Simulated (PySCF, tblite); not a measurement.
# C5H8FSe radical: geometry, infrared bands and EPR parameters

Aim: predict the infrared bands and EPR parameters of C5H8FSe radical (`C[C]1C[Se][C@@]1(C)F`).

Programs: tblite 0.8.0 and PySCF 2.14.0, with density-fitted response routines of our own. Each step states its level of theory. These are calculated values for one molecule in the gas phase, unless marked as measured. Atoms count from 0, in the outputs and in this text.

## Step 1: The starting structure

15 atoms, charge 0, multiplicity 2; geometry from: force field or distance geometry start.

Bonds of the start (Å): C0–C1 1.52, C1–C2 1.54, C2–Se3 1.93, Se3–C4 1.93, C4–C5 1.52, C4–F6 1.39, C4–C1 1.53, C0–H7 1.11, C0–H8 1.11, C0–H9 1.12, C2–H10 1.10, C2–H11 1.12, C5–H12 1.11, C5–H13 1.11, C5–H14 1.11.

## Step 2: Geometry optimisation with GFN2-xTB

Job settings and geometry (Å):

```
{"job": {"kind": "relax", "xc": "GFN2-xTB", "basis": "xTB"}, "charge": 0, "multiplicity": 2}
C     -1.725700     0.402900    -0.550600
C     -0.406400     0.476800     0.192400
C     -0.485900    -0.099100     1.618900
Se     0.824500    -1.496800     1.353000
C      0.651000    -0.517300    -0.298200
C      1.946000     0.182700    -0.690100
F      0.205900    -1.339000    -1.328700
H     -1.577400     0.732400    -1.597100
H     -2.456600     1.091900    -0.071300
H     -2.157700    -0.624900    -0.534700
H     -0.151900     0.644400     2.363200
H     -1.494600    -0.522000     1.871700
H      2.722000    -0.572400    -0.916500
H      2.319500     0.818400     0.145300
H      1.782700     0.830000    -1.579300
```

The run is started by

```sh
OMP_NUM_THREADS=1 python probes_run.py task.json out
```

One launch serves the whole session: the jobs run in the order shown.

Log:

```text
step      E/eV     max force
  0    -614.65570    3.311
  1    -614.92723    1.995
  2    -615.06197    0.448
  3    -615.08014    0.434
  4    -615.11509    0.514
  5    -615.13677    0.508
  6    -615.15335    0.350
  7    -615.16229    0.220
  8    -615.16955    0.182
  9    -615.17520    0.266
 10    -615.18027    0.238
 11    -615.18442    0.137
 12    -615.18824    0.151
 13    -615.19199    0.132
 14    -615.19523    0.127
 15    -615.19785    0.108
 16    -615.20028    0.112
 17    -615.20269    0.128
 18    -615.20500    0.135
 19    -615.20701    0.148
 20    -615.20876    0.142
 21    -615.21064    0.123
 22    -615.21276    0.123
 23    -615.21465    0.104
 24    -615.21600    0.090
 25    -615.21696    0.067
 26    -615.21780    0.075
 27    -615.21864    0.067
 28    -615.21933    0.055
 29    -615.21979    0.050
 30    -615.22010    0.040
 31    -615.22032    0.030
 32    -615.22047    0.026
 33    -615.22056    0.022
 34    -615.22062    0.019
 35    -615.22066    0.013
 36    -615.22068    0.011
 37    -615.22070    0.012
 38    -615.22072    0.015
 39    -615.22074    0.014
 40    -615.22077    0.012
 41    -615.22079    0.011
 42    -615.22081    0.012
 43    -615.22082    0.012
 44    -615.22084    0.012
 45    -615.22086    0.017
 46    -615.22089    0.014
 47    -615.22092    0.011
 48    -615.22094    0.011
 49    -615.22097    0.013
 50    -615.22100    0.015
 51    -615.22102    0.012
 52    -615.22104    0.010
```

Step by step: (not every step is listed)

| step | energy from step 0 (eV) | largest force (eV/Å) |
| --- | --- | --- |
| 0 | 0.0000 | 3.3111 |
| 1 | -0.2715 | 1.9953 |
| 2 | -0.4063 | 0.4485 |
| 3 | -0.4244 | 0.4339 |
| 4 | -0.4594 | 0.5139 |
| 5 | -0.4811 | 0.5083 |
| 6 | -0.4977 | 0.3501 |
| 7 | -0.5066 | 0.2200 |
| 8 | -0.5138 | 0.1819 |
| 11 | -0.5287 | 0.1371 |
| 14 | -0.5395 | 0.1275 |
| 17 | -0.5470 | 0.1277 |
| 20 | -0.5531 | 0.1417 |
| 23 | -0.5589 | 0.1037 |
| 26 | -0.5621 | 0.0754 |
| 29 | -0.5641 | 0.0501 |
| 32 | -0.5648 | 0.0256 |
| 35 | -0.5650 | 0.0128 |
| 38 | -0.5650 | 0.0148 |
| 41 | -0.5651 | 0.0108 |
| 44 | -0.5651 | 0.0121 |
| 47 | -0.5652 | 0.0106 |
| 48 | -0.5652 | 0.0107 |
| 49 | -0.5653 | 0.0128 |
| 50 | -0.5653 | 0.0153 |
| 51 | -0.5653 | 0.0116 |
| 52 | -0.5653 | 0.0100 |

Close pairs (by a distance rule), those that changed most:

| bond | before (Å) | after (Å) | change (Å) |
| --- | --- | --- | --- |
| Se3–C4 | 1.928 | 2.059 | +0.131 |
| C2–Se3 | 1.934 | 2.007 | +0.073 |
| C1–C2 | 1.540 | 1.486 | -0.054 |
| C1–C4 | 1.532 | 1.481 | -0.051 |
| C0–C1 | 1.516 | 1.477 | -0.039 |
| C2–H11 | 1.123 | 1.092 | -0.030 |
| C5–H13 | 1.114 | 1.086 | -0.028 |
| C0–H8 | 1.113 | 1.089 | -0.024 |

The final coordinates are the input of the step that follows.

## Step 3: Harmonic vibrations with GFN2-xTB

Job settings and geometry (Å):

```
{"job": {"kind": "ir", "xc": "GFN2-xTB", "basis": "xTB"}, "charge": 0, "multiplicity": 2}
C     -1.756602     0.395771    -0.586596
C     -0.518362     0.157893     0.183371
C     -0.469140    -0.090903     1.647808
Se     0.820837    -1.611117     1.417185
C      0.656726    -0.568974    -0.350911
C      1.913180     0.215064    -0.663341
F      0.366924    -1.382998    -1.417897
H     -1.516911     0.761582    -1.584042
H     -2.385693     1.121400    -0.073359
H     -2.341306    -0.524624    -0.710422
H      0.004059     0.690466     2.248269
H     -1.420117    -0.375194     2.103387
H      2.731402    -0.466344    -0.888071
H      2.181359     0.838983     0.184353
H      1.729229     0.846986    -1.531646
```

Log:

```text
mode    cm-1     km/mol
  1      38.1      2.30
  2      76.0      0.91
  3     158.0      6.05
  4     178.0      0.46
  5     203.7      0.15
  6     230.8      0.87
  7     259.1      1.75
  8     358.0      3.24
  9     368.5      2.78
 10     469.2     14.10
 11     543.8     16.11
 12     600.9      6.17
 13     738.8     44.94
 14     763.4      5.35
 15     906.4     55.01
 16     947.1      1.39
 17     964.7     17.06
 18    1010.9      5.22
 19    1036.9     68.79
 20    1079.2     74.24
 21    1093.3     33.14
 22    1108.2     57.57
 23    1232.9      5.71
 24    1322.4     23.46
 25    1381.5     13.28
 26    1387.8     10.01
 27    1414.5      6.09
 28    1454.7      2.31
 29    1457.0      5.96
 30    1461.2      5.79
 31    1464.7      7.72
 32    2887.9     12.95
 33    2903.5     14.70
 34    2938.7     16.81
 35    3011.7     10.42
 36    3013.5     16.35
 37    3019.8     18.46
 38    3029.6      8.21
 39    3052.0     12.49
```

The strongest bands and the atoms that carry them (share of the mass-weighted mode):

| cm⁻¹ | km/mol | atoms |
| --- | --- | --- |
| 739 | 44.9 | C4 18 %, C0 13 %, F6 12 %, H10 10 % |
| 906 | 55.0 | C4 24 %, F6 21 %, H13 19 % |
| 1037 | 68.8 | H14 36 %, C5 17 %, C4 15 %, H12 13 % |
| 1079 | 74.2 | C4 57 %, C5 18 %, H13 13 % |
| 1093 | 33.1 | H10 40 %, H11 34 %, C2 18 % |
| 1108 | 57.6 | C4 26 %, H12 13 %, C5 11 % |
| 1322 | 23.5 | C1 62 %, C0 11 %, C4 10 % |
| 3020 | 18.5 | H7 62 %, H8 29 % |

## Step 4: g tensor and hyperfine couplings: B3LYP/def2-TZVP-core+pcH-1

Settings changed since step 3:

```diff
@@ -1,2 +1,2 @@
-{"job": {"kind": "ir", "xc": "GFN2-xTB", "basis": "xTB"}, "charge": 0, "multiplicity": 2}
+{"job": {"kind": "epr", "basis": "pcH-1"}, "charge": 0, "multiplicity": 2}
 C     -1.756602     0.395771    -0.586596
```

Method: UKS B3LYP, def2-TZVP-core on Se, pcH-1 on C F H, non-relativistic, mean-field spin-orbit, GIAO.

Log:

```text
UKS, coarse grid
  cycle   1  E = -2696.64833474  |g| = 1.50e+00
  cycle   2  E = -2696.59431026  |g| = 8.14e-01
  cycle   3  E = -2696.67307889  |g| = 5.07e-01
  cycle   4  E = -2696.74690310  |g| = 8.78e-02
  cycle   5  E = -2696.74904058  |g| = 1.81e-02
  cycle   6  E = -2696.74916579  |g| = 6.48e-03
  cycle   7  E = -2696.74918722  |g| = 2.97e-03
  cycle   8  E = -2696.74919248  |g| = 1.05e-03
  cycle   9  E = -2696.74919203  |g| = 2.99e-04
UKS, final grid
  cycle   1  E = -2696.74924652  |g| = 3.68e-04
  cycle   2  E = -2696.74924645  |g| = 5.59e-04
  cycle   3  E = -2696.74924658  |g| = 6.92e-05
  cycle   4  E = -2696.74924658  |g| = 3.31e-05
  cycle   5  E = -2696.74924658  |g| = 1.51e-05
E = -2696.74924658 Eh   <S^2> = 0.7544 (exact 0.7500)
g shifts (ppm)      1          2          3
  rmc          -164       -164       -164
  gc             19         40         28
  oz_so      -27603       1483       2158
  total      -27744       1363       2024
hyperfine (MHz)  atom isotope    a_iso     a_fc   dipolar eigenvalues
    0   13C     -28.64     -28.63     -2.07      0.06      2.01
    1   13C     116.61     116.81    -77.72    -77.17    154.89
    2   13C     -22.66     -22.78     -3.29     -0.72      4.01
    3  77Se       8.68      11.27    -49.72    -40.44     90.16
    4   13C     -13.62     -13.66     -3.62     -0.01      3.62
    5   13C      35.80      35.86     -3.10     -2.90      6.00
    6   19F      61.19      59.47    -46.24    -30.93     77.17
    7    1H      35.75      35.74     -4.64     -4.36      9.01
    8    1H      34.40      34.39     -4.64     -4.30      8.94
    9    1H     141.25     141.24     -4.51     -3.18      7.69
   10    1H      88.52      88.55     -4.73     -4.48      9.20
   11    1H      46.51      46.49     -4.31     -2.88      7.19
   12    1H      10.00      10.00     -2.35     -1.27      3.62
   13    1H       2.07       2.12     -4.08     -2.32      6.40
   14    1H      -2.93      -2.94     -3.63     -2.14      5.78
```

Run time: 3.9 min. Hardware: 1 thread of Arm Neoverse V1, shared host; peak memory 1.3 GiB.

Principal g values 1.97458, 2.00368, 2.00434; g(iso) = 1.99420, against 2.00232 for a free electron.

Mean a(iso) over the nuclei that a row names, and the largest dipolar term of the row (other rows stand at the frozen geometry):

| nuclei | isotope | a(iso) (MHz) | a(iso) (G, at g = 2.0023) | largest dipolar term (MHz) |
| --- | --- | --- | --- | --- |
| C1 | 13C | 116.6 | 41.6 | 154.9 |
| H10 | 1H | 88.5 | 31.6 | 9.2 |
| H7, H8, H9 | 1H | 70.5 | 25.1 | 9.0 |
| F6 | 19F | 61.2 | 21.8 | 77.2 |
| H11 | 1H | 46.5 | 16.6 | 7.2 |
| C5 | 13C | 35.8 | 12.8 | 6.0 |
| C0 | 13C | -28.6 | -10.2 | -2.1 |
| C2 | 13C | -22.7 | -8.1 | 4.0 |
| C4 | 13C | -13.6 | -4.9 | 3.6 |
| Se3 | 77Se | 8.7 | 3.1 | 90.2 |
| H12, H13, H14 | 1H | 3.0 | 1.1 | 6.4 |

Mulliken spin populations:

C0 -0.07; C1 0.91; C2 -0.07; Se3 0.10; C4 -0.05; C5 0.02; F6 0.01; H7 0.01; H8 0.01; H9 0.06; H10 0.04; H11 0.02; H12 0.01; H13 0.00; H14 0.00

In first order the couplings over 0.8 MHz of 1H, 19F give 128 distinct lines over 148.7 G, if the averaged nuclei exchange fast; the same motion can average rows kept apart here too.

The fields below are evaluated on a grid from the run's orbitals.

ELF in a plane through or near 5 of the atoms.

Ten even steps from '0' (0.00) to '9' (1.00):
```
0000000000000000000000000000
0000000000000000000000000000
0000000001110000000000000000
0000000013421000000000000000
0000000025642112224530000000
0000000014653256579995000000
0000000001343362289996000000
0000000000010154367730000000
0000133343111269951000000000
0000588865744722441000000000
0001799922876843785654100000
0000488765644547822764100000
0000123478410014611653100000
0000001377200029997310000000
0000000144000059998200000000
0000000000000059996100000000
0000000000000004652000000000
0000000000000000000000000000
0000000000000000000000000000
0000000000000000000000000000
```
The map spans 11.0 Å across and 9.3 Å up, centred on the molecule. Atoms in the plane (x, y in Å): C0 (1.6, -1.0), C1 (0.6, 0.0), C2 (0.8, 1.5), C5 (-2.0, -0.3), H7 (1.2, -2.0).

On the surface of density 0.002 e/bohr³ the electrostatic potential runs from -1.04 V near F6 to 0.87 V near H11.

The spin density lies nearest to C1 63 %; Se3 8 %.

## Step 5: Summary of results

| quantity | value |
| --- | --- |
| strongest single infrared mode (GFN2-xTB) | 1079 cm⁻¹, 74 km/mol |
| zero-point energy (GFN2-xTB) | 70.9 kcal/mol |
| g(iso) (B3LYP) | 1.99420 |
| ⟨S²⟩ | 0.754 (exact 0.75) |
| largest a(iso) (averaged by class) | 13C on C1, 116.6 MHz |
| potential on the surface of density 0.002 e/bohr³, 1st and 99th percentile | -1.04 V and 0.87 V |

What this shows: Over 52 steps the energy fell by 0.565 eV; of the close pairs, Se3–C4 changed most, 1.928 to 2.059 Å. All 39 modes are real, so the xTB geometry is a minimum. The strongest single mode, at 1079 cm⁻¹, moves mainly C4. GFN2-xTB is a fitted tight-binding method: band positions and strengths are rough. Its intensities can rank the bands wrongly. C1 carries the largest spin population, 0.91 e. The isotropic g lies 8.1 ppt below the free-electron value. The hyperfine terms hold no scalar relativity, which the heavier nuclei need. 
